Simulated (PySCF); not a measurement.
# ethyldimethoxyborane (C4H11BO2): runs on many settings

Aim: see how ethyldimethoxyborane (C4H11BO2) (`CCB(OC)OC`) answers to the choice of functional, basis, grid and SCF options.

The runs use PySCF 2.14.0, with density-fitted response routines of our own; the level of theory stands in each step. All values are computed, except where a source is named. Atoms are numbered from 0 throughout.

## 1. Starting geometry

18 atoms, charge 0, multiplicity 1; geometry from: GFN2-xTB.

Bonds of the start (Å): C0–C1 1.53, C1–B2 1.60, B2–O3 1.37, O3–C4 1.40, B2–O5 1.35, O5–C6 1.41, C0–H7 1.09, C0–H8 1.09, C0–H9 1.09, C1–H10 1.09, C1–H11 1.09, C4–H12 1.09, C4–H13 1.09, C4–H14 1.09, C6–H15 1.09, C6–H16 1.09, C6–H17 1.09.

## 2. NMR shieldings: BP86/ANO-RCC-VDZP in acetonitrile

Job settings and geometry (Å):

```
{"job": {"kind": "nmr", "xc": "BP86", "basis": "ANO-RCC-VDZP", "solvent": "acetonitrile", "pop": false, "scf": {"conv": 1e-08, "aux": "def2-universal-jkfit"}}, "charge": 0, "multiplicity": 1}
C     -0.540501     2.376890    -0.086302
C      0.518528     1.276331    -0.117221
B     -0.071212    -0.201158    -0.316706
O      0.709309    -1.322855    -0.364907
C      2.107813    -1.298771    -0.254121
O     -1.404858    -0.342768    -0.453235
C     -2.035942    -1.590894    -0.632730
H     -0.081179     3.354782     0.046955
H     -1.237065     2.204419     0.729098
H     -1.106139     2.380082    -1.013561
H      1.230071     1.492532    -0.919589
H      1.095687     1.314749     0.811284
H      2.556936    -0.695506    -1.048374
H      2.460390    -2.327703    -0.341169
H      2.418998    -0.890529     0.711729
H     -2.891969    -1.439858    -1.292845
H     -1.351620    -2.320279    -1.068038
H     -2.386004    -1.963148     0.333315
```

Method: GIAO BP86/ANO-RCC-VDZP NMR shielding, non-relativistic, IEF-PCM acetonitrile.

The run is started by

```bash
> OMP_NUM_THREADS=1 python probes_run.py task.json out
```

The driver reads the jobs from task.json and runs them one after another.

Output:

```text
final grid: 137552 points
cycle   1  E = -334.3319444109  dE =  5.908e-01  |g| = 9.606e-01  |ddm| = 5.615e+00
cycle   2  E = -333.8716067681  dE =  4.603e-01  |g| = 1.785e+00  |ddm| = 2.782e+00
cycle   3  E = -334.5237663419  dE = -6.522e-01  |g| = 1.974e-01  |ddm| = 1.935e+00
cycle   4  E = -334.5316470936  dE = -7.881e-03  |g| = 6.322e-02  |ddm| = 2.256e-01
cycle   5  E = -334.5325757114  dE = -9.286e-04  |g| = 1.301e-02  |ddm| = 6.859e-02
cycle   6  E = -334.5326080809  dE = -3.237e-05  |g| = 6.239e-03  |ddm| = 1.661e-02
cycle   7  E = -334.5326158272  dE = -7.746e-06  |g| = 1.873e-03  |ddm| = 6.193e-03
cycle   8  E = -334.5326164949  dE = -6.677e-07  |g| = 5.415e-04  |ddm| = 2.002e-03
cycle   9  E = -334.5326165261  dE = -3.120e-08  |g| = 1.447e-04  |ddm| = 5.212e-04
cycle  10  E = -334.5326165314  dE = -5.271e-09  |g| = 1.729e-05  |ddm| = 1.608e-04
converged SCF energy = -334.5326165314

GIAO shielding tensors (ppm)
atom      isotropic    diamagn.    paramagn.     s11        s22        s33       span
  0 C      176.949     238.399     -61.450    171.093    173.979    185.776     14.683
  1 C      177.821     244.108     -66.286    167.514    179.191    186.759     19.245
  2 B       72.834     208.883    -136.049     57.306     74.058     87.138     29.832
  3 O      220.240     390.620    -170.380     61.799    262.598    336.322    274.523
  4 C      133.373     240.285    -106.912    107.894    109.174    183.051     75.157
  5 O      227.398     389.836    -162.438    112.143    232.840    337.210    225.068
  6 C      135.805     239.343    -103.538    104.892    118.678    183.844     78.952
  7 H       30.693      27.904       2.789     25.861     28.718     37.500     11.639
  8 H       30.896      31.198      -0.301     26.842     29.501     36.347      9.505
  9 H       30.891      30.405       0.486     26.798     29.578     36.297      9.499
 10 H       30.689      32.185      -1.496     25.560     30.791     35.715     10.156
 11 H       30.690      33.168      -2.479     25.559     30.809     35.702     10.143
 12 H       27.852      30.405      -2.553     24.211     26.058     33.288      9.077
 13 H       27.722      28.707      -0.985     23.675     26.236     33.257      9.582
 14 H       27.834      31.169      -3.334     24.215     26.016     33.272      9.057
 15 H       27.991      28.518      -0.527     23.912     26.250     33.811      9.899
 16 H       27.210      30.291      -3.081     22.612     26.667     32.351      9.739
 17 H       28.067      29.784      -1.717     24.296     25.594     34.310     10.015
```

Wall time 38 s (1 thread of Intel Xeon Platinum 8375C at 2.90GHz, shared host); peak memory 0.81 GiB.

No reference compound was run at this level, so shieldings alone are listed. Atoms listed in one row are averaged.

```csv
atoms,environment,σ (ppm)
"C4, C6",methyl carbon bonded to O,134.6
C0,methyl carbon,176.9
C1,sp3 CH2 bonded to B,177.8
"H12, H13, H14, H15, H16, H17",hydrogen on a methyl carbon bonded to O,27.78
"H10, H11",hydrogen on an sp3 CH2 bonded to B,30.69
"H7, H8, H9",hydrogen on a methyl carbon,30.83
B2,"boron bonded to C, 2 O",72.8
"O3, O5","oxygen bonded to C, B",223.8
```

## 3. Shielding tensors: PBE0/pcSseg-1

The job, as its differences from that of step 2:

```diff
@@ -1,2 +1,2 @@
-{"job": {"kind": "nmr", "xc": "BP86", "basis": "ANO-RCC-VDZP", "solvent": "acetonitrile", "pop": false, "scf": {"conv": 1e-08, "aux": "def2-universal-jkfit"}}, "charge": 0, "multiplicity": 1}
+{"job": {"kind": "nmr", "xc": "PBE0", "basis": "pcSseg-1", "pop": true, "gauge": [0, 0, 0], "scf": {"max_cycle": 53}}, "charge": 0, "multiplicity": 1}
 C     -0.540501     2.376890    -0.086302
```

Method: common gauge origin PBE0/pcSseg-1 NMR shielding, non-relativistic, gas phase.

Output:

```text
final grid: 137552 points
cycle   1  E = -333.8851299072  dE =  7.086e-01  |g| = 7.951e-01  |ddm| = 3.451e+00
cycle   2  E = -333.7775599437  dE =  1.076e-01  |g| = 1.117e+00  |ddm| = 1.342e+00
cycle   3  E = -334.0049646856  dE = -2.274e-01  |g| = 8.608e-02  |ddm| = 8.234e-01
cycle   4  E = -334.0061871019  dE = -1.222e-03  |g| = 3.749e-02  |ddm| = 7.709e-02
cycle   5  E = -334.0065085393  dE = -3.214e-04  |g| = 6.750e-03  |ddm| = 2.947e-02
cycle   6  E = -334.0065148214  dE = -6.282e-06  |g| = 3.737e-03  |ddm| = 5.931e-03
cycle   7  E = -334.0065172947  dE = -2.473e-06  |g| = 4.891e-04  |ddm| = 2.358e-03
cycle   8  E = -334.0065173428  dE = -4.813e-08  |g| = 1.394e-04  |ddm| = 4.803e-04
cycle   9  E = -334.0065173473  dE = -4.462e-09  |g| = 2.844e-05  |ddm| = 1.079e-04
cycle  10  E = -334.0065173474  dE = -1.751e-10  |g| = 5.752e-06  |ddm| = 2.721e-05
converged SCF energy = -334.0065173474

GIAO shielding tensors (ppm)
atom      isotropic    diamagn.    paramagn.     s11        s22        s33       span
  0 C      183.518     330.771    -147.253    175.132    179.353    196.068     20.937
  1 C      205.850     423.370    -217.520    197.609    202.798    217.144     19.535
  2 B      124.005     458.301    -334.296     95.771    112.742    163.502     67.731
  3 O      236.083     538.297    -302.214     67.328    294.837    346.084    278.756
  4 C      136.903     314.160    -177.256    108.742    111.893    190.075     81.333
  5 O      240.424     547.802    -307.378    111.325    254.212    355.736    244.411
  6 C      134.795     299.067    -164.272     95.146    116.552    192.688     97.542
  7 H       16.816     -60.588      77.404      0.733      4.642     45.072     44.339
  8 H       38.540      68.600     -30.060     21.285     34.319     60.016     38.732
  9 H       33.331      37.058      -3.728     14.164     27.066     58.762     44.598
 10 H       39.681      63.603     -23.921     24.999     34.200     59.846     34.847
 11 H       45.060      96.841     -51.781     32.836     42.425     59.918     27.081
 12 H       29.154      32.641      -3.487     10.182     22.251     55.028     44.846
 13 H       10.893     -73.901      84.795     -8.131     -1.165     41.977     50.108
 14 H       34.264      63.727     -29.462     16.007     30.026     56.760     40.753
 15 H       11.764     -68.967      80.731     -7.527     -1.477     44.296     51.823
 16 H       29.872      41.179     -11.306      5.318     26.301     57.998     52.680
 17 H       24.325       6.272      18.052      6.921     13.311     52.742     45.821
```

Wall time 15 s (1 thread of Intel Xeon Platinum 8375C at 2.90GHz, shared host); peak memory 0.74 GiB.

The run ended normally, but its values are not to be used for the molecule: a common gauge origin replaces GIAOs, so the shieldings depend on where the origin lies. Its shieldings differ from those of step 2 (BP86/ANO-RCC-VDZP) by up to 51 ppm (B2).

## 4. Nuclear shieldings: HF/aug-cc-pVDZ

The job, as its differences from that of step 3:

```diff
@@ -1,2 +1,2 @@
-{"job": {"kind": "nmr", "xc": "PBE0", "basis": "pcSseg-1", "pop": true, "gauge": [0, 0, 0], "scf": {"max_cycle": 53}}, "charge": 0, "multiplicity": 1}
+{"job": {"kind": "nmr", "xc": "HF", "basis": "aug-cc-pVDZ", "pop": false, "scf": {"damp": 0.3, "conv": 1e-06}}, "charge": 0, "multiplicity": 1}
 C     -0.540501     2.376890    -0.086302
```

Level: GIAO HF/aug-cc-pVDZ NMR shielding, non-relativistic, gas phase.

Output:

```text
damping 0.30 in the first 6 cycles
final grid: 137552 points
cycle   1  E = -332.2987597490  dE =  1.309e+00  |g| = 6.847e-01  |ddm| = 8.309e+00
cycle   2  E = -332.4027526188  dE = -1.040e-01  |g| = 2.172e-01  |ddm| = 1.241e+00
cycle   3  E = -332.4155444708  dE = -1.279e-02  |g| = 9.016e-02  |ddm| = 4.249e-01
cycle   4  E = -332.4180742656  dE = -2.530e-03  |g| = 4.180e-02  |ddm| = 2.025e-01
cycle   5  E = -332.4186664892  dE = -5.922e-04  |g| = 2.033e-02  |ddm| = 9.660e-02
cycle   6  E = -332.4188471276  dE = -1.806e-04  |g| = 5.795e-03  |ddm| = 6.877e-02
cycle   7  E = -332.4188637760  dE = -1.665e-05  |g| = 1.842e-03  |ddm| = 1.992e-02
cycle   8  E = -332.4188658199  dE = -2.044e-06  |g| = 4.152e-04  |ddm| = 8.740e-03
cycle   9  E = -332.4188658624  dE = -4.254e-08  |g| = 1.143e-04  |ddm| = 8.549e-04
converged SCF energy = -332.4188658624

GIAO shielding tensors (ppm)
atom      isotropic    diamagn.    paramagn.     s11        s22        s33       span
  0 C      191.870     216.864     -24.994    186.927    190.116    198.568     11.642
  1 C      194.657     208.606     -13.950    184.422    195.487    204.060     19.638
  2 B       93.293     191.831     -98.538     76.397     97.516    105.968     29.571
  3 O      276.359     367.150     -90.791    135.237    320.839    373.001    237.764
  4 C      154.660     191.399     -36.739    132.907    134.454    196.619     63.711
  5 O      278.949     374.896     -95.947    170.363    294.468    372.017    201.654
  6 C      156.839     204.920     -48.081    131.469    139.560    199.489     68.020
  7 H       31.274      26.572       4.702     26.196     28.936     38.689     12.493
  8 H       31.292      29.223       2.069     26.868     29.773     37.236     10.368
  9 H       31.277      28.833       2.444     26.825     29.831     37.174     10.350
 10 H       31.592      27.559       4.033     26.196     31.378     37.201     11.005
 11 H       31.588      26.961       4.627     26.181     31.394     37.188     11.007
 12 H       28.709      24.167       4.542     24.706     27.163     34.258      9.552
 13 H       28.451      30.672      -2.221     23.875     26.902     34.576     10.701
 14 H       28.691      24.082       4.609     24.699     27.110     34.265      9.566
 15 H       28.727      28.868      -0.140     24.186     26.931     35.064     10.877
 16 H       27.977      25.883       2.093     22.941     28.074     32.914      9.973
 17 H       28.848      25.717       3.131     24.716     26.443     35.385     10.669
```

Wall time 17 s (1 thread of Intel Xeon Platinum 8375C at 2.90GHz, shared host); peak memory 0.93 GiB.

In short: σ C4 155.7, C0 191.9, C1 194.7, B2 93.3, H12 28.57, H7 31.28 ppm (means over like atoms).

[end of part 1 of 3]
